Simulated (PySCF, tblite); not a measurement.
# C₄H₅ClF₂Ge₂: geometry, infrared bands and NMR shifts

Aim: predict the infrared bands and NMR shifts of C₄H₅ClF₂Ge₂ (`[F][Ge]([F])([Cl])[C]1=CC=[CH][GeH2]1`).

Computed with tblite 0.8.0 and PySCF 2.14.0, with density-fitted response routines of our own, on a single molecule in the gas phase. Atoms are numbered from 0 throughout.

## Step 1: The starting structure

14 atoms, charge 0, multiplicity 1; geometry from: force field or distance geometry start.

Bonds of the start (Å): F0–Ge1 1.76, Ge1–F2 1.75, Ge1–Cl3 2.18, Ge1–C4 1.90, C4–C5 1.30, C5–C6 1.42, C6–C7 1.31, C7–Ge8 1.93, Ge8–C4 1.96, C5–H9 1.13, C6–H10 1.12, C7–H11 1.07, Ge8–H12 1.52, Ge8–H13 1.53.

## Step 2: Geometry optimisation with GFN2-xTB

Job settings and geometry (Å):

```
{"job": {"kind": "relax", "xc": "GFN2-xTB", "basis": "xTB"}, "charge": 0, "multiplicity": 1}
F     -2.513900     1.211000     1.733800
Ge    -2.165800    -0.294800     0.890400
F     -2.454800    -1.679700     1.920700
Cl    -3.519400    -0.443000    -0.813000
C     -0.369800    -0.170500     0.268900
C      0.646400    -0.956600     0.489600
C      1.907300    -0.659600    -0.098000
C      2.033200     0.397900    -0.855200
Ge     0.296200     1.239400    -0.912900
H      0.499100    -1.851400     1.158800
H      2.802700    -1.312900     0.076100
H      2.914800     0.729400    -1.364700
H     -0.344500     1.178200    -2.285800
H      0.267800     2.611900    -0.230900
```

Run with:

```
$ OMP_NUM_THREADS=1 python probes_run.py task.json out
```

One launch serves the whole session: the jobs run in the order shown.

Standard output:

```text
step      E/eV     max force
  0    -790.06147    3.520
  1    -790.25904    1.528
  2    -790.32663    0.678
  3    -790.35381    0.378
  4    -790.36779    0.311
  5    -790.38175    0.401
  6    -790.40326    0.465
  7    -790.42084    0.436
  8    -790.43074    0.346
  9    -790.43611    0.239
 10    -790.43956    0.194
 11    -790.44295    0.172
 12    -790.44535    0.130
 13    -790.44680    0.088
 14    -790.44782    0.089
 15    -790.44863    0.078
 16    -790.44929    0.068
 17    -790.44995    0.078
 18    -790.45075    0.100
 19    -790.45190    0.130
 20    -790.45347    0.140
 21    -790.45509    0.122
 22    -790.45627    0.081
 23    -790.45704    0.076
 24    -790.45783    0.074
 25    -790.45892    0.111
 26    -790.46031    0.110
 27    -790.46166    0.088
 28    -790.46263    0.090
 29    -790.46333    0.073
 30    -790.46407    0.077
 31    -790.46493    0.072
 32    -790.46571    0.061
 33    -790.46626    0.062
 34    -790.46668    0.059
 35    -790.46710    0.067
 36    -790.46747    0.060
 37    -790.46770    0.036
 38    -790.46780    0.025
 39    -790.46787    0.023
 40    -790.46796    0.036
 41    -790.46807    0.035
 42    -790.46816    0.024
 43    -790.46820    0.013
 44    -790.46822    0.014
 45    -790.46825    0.016
 46    -790.46828    0.018
 47    -790.46831    0.017
 48    -790.46833    0.012
 49    -790.46835    0.013
 50    -790.46838    0.013
 51    -790.46840    0.016
 52    -790.46842    0.013
 53    -790.46844    0.010
```

The steps of the relaxation: (not every step is listed)

| step | energy from step 0 (eV) | largest force (eV/Å) |
| --- | --- | --- |
| 0 | 0.0000 | 3.5203 |
| 1 | -0.1976 | 1.5285 |
| 2 | -0.2652 | 0.6784 |
| 3 | -0.2923 | 0.3776 |
| 4 | -0.3063 | 0.3111 |
| 5 | -0.3203 | 0.4015 |
| 6 | -0.3418 | 0.4654 |
| 7 | -0.3594 | 0.4364 |
| 8 | -0.3693 | 0.3465 |
| 12 | -0.3839 | 0.1299 |
| 16 | -0.3878 | 0.0678 |
| 20 | -0.3920 | 0.1398 |
| 24 | -0.3964 | 0.0743 |
| 28 | -0.4012 | 0.0899 |
| 32 | -0.4042 | 0.0611 |
| 36 | -0.4060 | 0.0599 |
| 40 | -0.4065 | 0.0360 |
| 44 | -0.4067 | 0.0143 |
| 48 | -0.4069 | 0.0124 |
| 49 | -0.4069 | 0.0135 |
| 50 | -0.4069 | 0.0127 |
| 51 | -0.4069 | 0.0157 |
| 52 | -0.4070 | 0.0132 |
| 53 | -0.4070 | 0.0096 |

Close pairs (by a distance rule), those that changed most:

| bond | before (Å) | after (Å) | change (Å) |
| --- | --- | --- | --- |
| Ge1–Cl3 | 2.181 | 2.085 | -0.096 |
| C5–H9 | 1.127 | 1.082 | -0.045 |
| C6–H10 | 1.122 | 1.081 | -0.041 |
| Ge1–C4 | 1.905 | 1.944 | +0.039 |
| Ge8–H13 | 1.533 | 1.496 | -0.037 |
| C4–C5 | 1.304 | 1.340 | +0.036 |
| C5–C6 | 1.422 | 1.458 | +0.036 |
| C6–C7 | 1.307 | 1.339 | +0.032 |

The final coordinates are the input of the step that follows.

## Step 3: Harmonic vibrations with GFN2-xTB

Job settings and geometry (Å):

```
{"job": {"kind": "ir", "xc": "GFN2-xTB", "basis": "xTB"}, "charge": 0, "multiplicity": 1}
F     -2.621288     1.034849     1.827849
Ge    -2.199666    -0.301731     0.766660
F     -2.274509    -1.642377     1.909385
Cl    -3.792914    -0.502154    -0.563058
C     -0.364744    -0.105516     0.155379
C      0.611216    -0.965231     0.476629
C      1.938556    -0.685267    -0.058873
C      2.084814     0.394509    -0.836600
Ge     0.360905     1.304136    -0.989736
H      0.462698    -1.834126     1.103366
H      2.746670    -1.358133     0.189815
H      3.030520     0.669050    -1.271526
H     -0.264398     1.323499    -2.351420
H      0.281462     2.668019    -0.380036
```

Standard output:

```text
mode    cm-1     km/mol
  1      12.3      0.69
  2      51.1      0.52
  3      64.3      1.95
  4     131.2      1.94
  5     143.0      4.64
  6     150.5     24.14
  7     174.4     16.62
  8     183.2     11.94
  9     251.7     14.59
 10     258.8      9.87
 11     348.9      0.27
 12     368.7     71.38
 13     421.9     86.03
 14     444.2     84.40
 15     451.1    101.28
 16     462.6    125.12
 17     537.0     75.83
 18     574.3     13.92
 19     584.6      9.96
 20     727.1      8.53
 21     737.5     69.33
 22     801.1    132.07
 23     869.9     77.86
 24     876.5      4.14
 25     909.0      0.28
 26    1015.5      0.08
 27    1106.2      1.84
 28    1223.9      2.48
 29    1280.4      2.36
 30    1523.4      6.16
 31    1600.9      5.44
 32    1993.5    161.05
 33    2052.0    336.12
 34    3053.7      8.63
 35    3069.2     27.23
 36    3097.0     20.47
```

The strongest bands and the atoms that carry them (share of the mass-weighted mode):

| cm⁻¹ | km/mol | atoms |
| --- | --- | --- |
| 422 | 86.0 | Ge1 21 %, Ge8 14 %, C5 12 %, C4 11 % |
| 444 | 84.4 | F2 65 %, Ge1 20 % |
| 451 | 101.3 | F0 62 %, Ge1 22 % |
| 463 | 125.1 | H13 21 %, H12 21 %, C4 17 %, C7 15 % |
| 801 | 132.1 | H12 45 %, H13 45 % |
| 870 | 77.9 | C4 62 % |
| 1994 | 161.1 | H12 64 %, H13 35 % |
| 2052 | 336.1 | H13 64 %, H12 34 % |

## Step 4: NMR shieldings: PBE0/pcSseg-1

The job, as its differences from that of step 3:

```diff
@@ -1,2 +1,2 @@
-{"job": {"kind": "ir", "xc": "GFN2-xTB", "basis": "xTB"}, "charge": 0, "multiplicity": 1}
+{"job": {"kind": "nmr", "xc": "PBE0", "basis": "pcSseg-1"}, "charge": 0, "multiplicity": 1}
 F     -2.621288     1.034849     1.827849
```

Method: GIAO PBE0/pcSseg-1 NMR shielding, non-relativistic, gas phase.

Standard output:

```text
coarse grid: 64832 points
cycle   1  E = -4967.6338212140  dE = -1.823e-01  |g| = 1.520e+00  |ddm| = 4.046e+00
cycle   2  E = -4967.2943914259  dE =  3.394e-01  |g| = 2.100e+00  |ddm| = 2.156e+00
cycle   3  E = -4967.8522403860  dE = -5.578e-01  |g| = 3.185e-01  |ddm| = 1.512e+00
cycle   4  E = -4967.8666679304  dE = -1.443e-02  |g| = 1.191e-01  |ddm| = 2.820e-01
cycle   5  E = -4967.8688626083  dE = -2.195e-03  |g| = 4.224e-02  |ddm| = 1.086e-01
cycle   6  E = -4967.8692984519  dE = -4.358e-04  |g| = 7.303e-03  |ddm| = 4.011e-02
cycle   7  E = -4967.8693110080  dE = -1.256e-05  |g| = 2.387e-03  |ddm| = 9.587e-03
cycle   8  E = -4967.8693125359  dE = -1.528e-06  |g| = 5.603e-04  |ddm| = 2.610e-03
final grid: 132728 points
cycle   9  E = -4967.8692752425  dE = -3.144e-08  |g| = 8.028e-04  |ddm| = 1.947e-03
cycle  10  E = -4967.8692749500  dE =  2.925e-07  |g| = 1.344e-03  |ddm| = 1.751e-03
cycle  11  E = -4967.8692753894  dE = -4.394e-07  |g| = 1.410e-04  |ddm| = 1.120e-03
cycle  12  E = -4967.8692753941  dE = -4.622e-09  |g| = 1.738e-05  |ddm| = 1.330e-04
cycle  13  E = -4967.8692753941  dE = -6.003e-11  |g| = 7.155e-06  |ddm| = 2.342e-05
converged SCF energy = -4967.8692753941

GIAO shielding tensors (ppm)
atom      isotropic    diamagn.    paramagn.     s11        s22        s33       span
  0 F      286.290     475.856    -189.567    216.625    270.859    371.384    154.759
  1 Ge    1304.732    2753.903   -1449.172   1209.716   1274.607   1429.872    220.156
  2 F      307.775     477.403    -169.628    226.405    302.498    394.421    168.016
  3 Cl     872.364    1147.498    -275.135    755.929    818.072   1043.090    287.161
  4 C       47.336     270.046    -222.710    -29.517     26.812    144.714    174.231
  5 C       21.732     253.038    -231.306    -91.896     17.940    139.152    231.048
  6 C       33.750     254.354    -220.604    -80.345     41.073    140.522    220.867
  7 C       40.101     260.732    -220.631    -65.760     17.740    168.324    234.083
  8 Ge    1469.933    2754.582   -1284.648   1345.159   1467.621   1597.020    251.862
  9 H       23.859      32.385      -8.526     20.529     21.051     29.995      9.467
 10 H       24.288      30.068      -5.780     22.394     23.017     27.452      5.058
 11 H       24.668      30.367      -5.699     23.255     23.750     27.000      3.744
 12 H       26.930      28.680      -1.749     19.483     22.772     38.536     19.053
 13 H       26.881      28.637      -1.757     19.594     22.328     38.720     19.127
```

Run time: 69 s. Hardware: 1 thread of Intel Xeon at 2.60GHz, shared host; peak memory 1.1 GiB.

Shifts follow as δ = σ(reference) − σ, with reference shieldings (ppm) from runs at the same level and on the same kind of geometry: ¹H TMS 31.72, ¹³C TMS 186.9, ¹⁹F CFCl3 170.9, ⁷³Ge GeMe4 1331, ³⁵Cl HCl 950. The references are single molecules in the gas phase, so shifts against H2O, NH3, PH3, H3PO4 or CFCl3 are not on the usual liquid scales and can be off by tens of ppm. Atoms listed in one row are averaged.

| atoms | environment | σ (ppm) | δ (ppm) |
| --- | --- | --- | --- |
| C5 | alkene CH | 21.7 | 165.2 |
| C6 | alkene CH | 33.8 | 153.2 |
| C7 | alkene CH | 40.1 | 146.8 |
| C4 | fully substituted alkene carbon | 47.3 | 139.6 |
| H9 | hydrogen on an alkene CH | 23.86 | 7.86 |
| H10 | hydrogen on an alkene CH | 24.29 | 7.43 |
| H11 | hydrogen on an alkene CH | 24.67 | 7.05 |
| H12, H13 | hydrogen on a germanium bonded to 2 C, in a 5-membered ring | 26.91 | 4.81 |
| F0, F2 | fluorine bonded to Ge | 297.0 | -126.1 |
| Ge1 | germanium bonded to C, Cl, 2 F | 1305 | 26 |
| Ge8 | germanium bonded to 2 C, 2 H, in a 5-membered ring | 1470 | -139 |
| Cl3 | chlorine bonded to Ge | 872 | 77 |

Charges from the same density, by scheme (e):

| atoms | Mulliken | IAO | Hirshfeld | ESP fit |
| --- | --- | --- | --- | --- |
| F0, F2 | -0.48 | -0.52 | -0.25 | -0.28 |
| Ge1 | 1.51 | 1.41 | 0.54 | 0.61 |
| Cl3 | -0.29 | -0.26 | -0.10 | -0.11 |
| C4 | -0.85 | -0.52 | -0.18 | -0.36 |
| C5 | 0.00 | -0.09 | -0.02 | 0.14 |
| C6 | -0.05 | -0.14 | -0.04 | -0.19 |
| C7 | -0.39 | -0.37 | -0.12 | -0.33 |
| Ge8 | 0.65 | 0.64 | 0.34 | 0.43 |

Mayer bond orders: F0–Ge1 0.83, Ge1–F2 0.81, Ge1–Cl3 1.00, Ge1–C4 0.86, C4–C5 1.73, C5–C6 1.09, C6–C7 1.77, C7–Ge8 0.88, Ge8–C4 0.80.

Ring of atoms C4, C5, C6, C7, Ge8: NICS(0) -0.3, NICS(1) -2.8, NICS(1)zz -0.2 ppm (means of both faces).

The fields below are evaluated on a grid from the run's orbitals.

Frontier orbitals at PBE0/pcSseg-1, with the share of their density that lies nearest to each atom:

| orbital | energy (eV) | lies on |
| --- | --- | --- |
| HOMO | -7.69 | C4, C7 about 30 % each; C6 17 %; C5 11 % |
| LUMO | -2.43 | C4, C5, C7 about 20 % each; C6 11 % |

ELF in a plane through or near 10 of the atoms.

Ten even steps from ' ' (0.00) to '@' (1.00):
```
                                                        
                                                        
                                                        
                      ....                              
                    ..::--::..                          
                  ..::::..--::..          ....          
                ..--..==++::::..          ..::..        
        --####==++##::**++------..  ........::::..      
      ..@@@@@@@@++%%%%::..++@@##**==......::..::..      
      ..@@@@@@@@++..**::--##==--%%--==##::::......      
        ==%%%%++**%%**..::##::::%%::**====..            
              ::**--::##==**%%**++==......::            
              **%%::::@@--++++--    --######++..        
            **@@@@@@++--**@@@@%%    ++%%::%%**::        
            ##@@@@@@--  ##@@@@@@..  ==##%%##==..        
            ..%%@@++    ==@@@@@@..  ..::--::            
                ..        ++**--                        
                                                        
                                                        
                                                        
```
The map spans 12.1 Å across and 9.9 Å up, centred on the molecule. Atoms in the plane (x, y in Å): Ge1 (2.3, -0.1), F2 (2.9, -1.7), C4 (0.4, -0.1), C5 (-0.3, -1.2), C6 (-1.8, -1.0), C7 (-2.3, 0.2), Ge8 (-0.8, 1.5), H9 (0.1, -2.2), H10 (-2.4, -1.9), H11 (-3.3, 0.4).

On the surface of density 0.002 e/bohr³ the electrostatic potential runs from -1.33 V near F0 to 1.76 V near Ge1.

## Step 5: Outcome

| quantity | value |
| --- | --- |
| strongest single infrared mode (GFN2-xTB) | 2052 cm⁻¹, 336 km/mol |
| zero-point energy (GFN2-xTB) | 45.1 kcal/mol |
| ¹³C shifts against TMS (PBE0/pcSseg-1) | 165.2, 153.2, 146.8, 139.6 ppm |
| ¹H shifts against TMS (PBE0/pcSseg-1, means over atoms taken as alike) | 7.86, 7.43, 7.05, 4.81 ppm |
| ¹⁹F shifts against CFCl3 (PBE0/pcSseg-1, means over atoms taken as alike) | -126.1 ppm |
| ⁷³Ge shifts against GeMe4 (PBE0/pcSseg-1) | 26, -139 ppm |
| ³⁵Cl shifts against HCl (PBE0/pcSseg-1) | 77 ppm |
| surface potential, least and greatest | -1.33 V and 1.76 V |

What this shows: Relaxing lowered the energy by 0.407 eV in 53 steps; the close pair that moved most is Ge1–Cl3, from 2.181 to 2.085 Å. No mode is imaginary among the 36: a minimum at this level. The strongest single mode, at 2052 cm⁻¹, moves mainly H13 and H12. Unscaled tight-binding wavenumbers are off by several per cent, some by more. Its intensities can rank the bands wrongly. At PBE0/pcSseg-1: Shielding is most anisotropic at Cl3 (span 287 ppm, paramagnetic term -275 ppm). At PBE0/pcSseg-1, counted by nearest atom on the grid, the HOMO lies on C4, C7 about 30 % each; C6 17 %, the LUMO on C4, C5, C7 about 20 % each; C6 11 %. Spin-orbit coupling is left out, which matters for shieldings and couplings at and beside the heavy atoms.
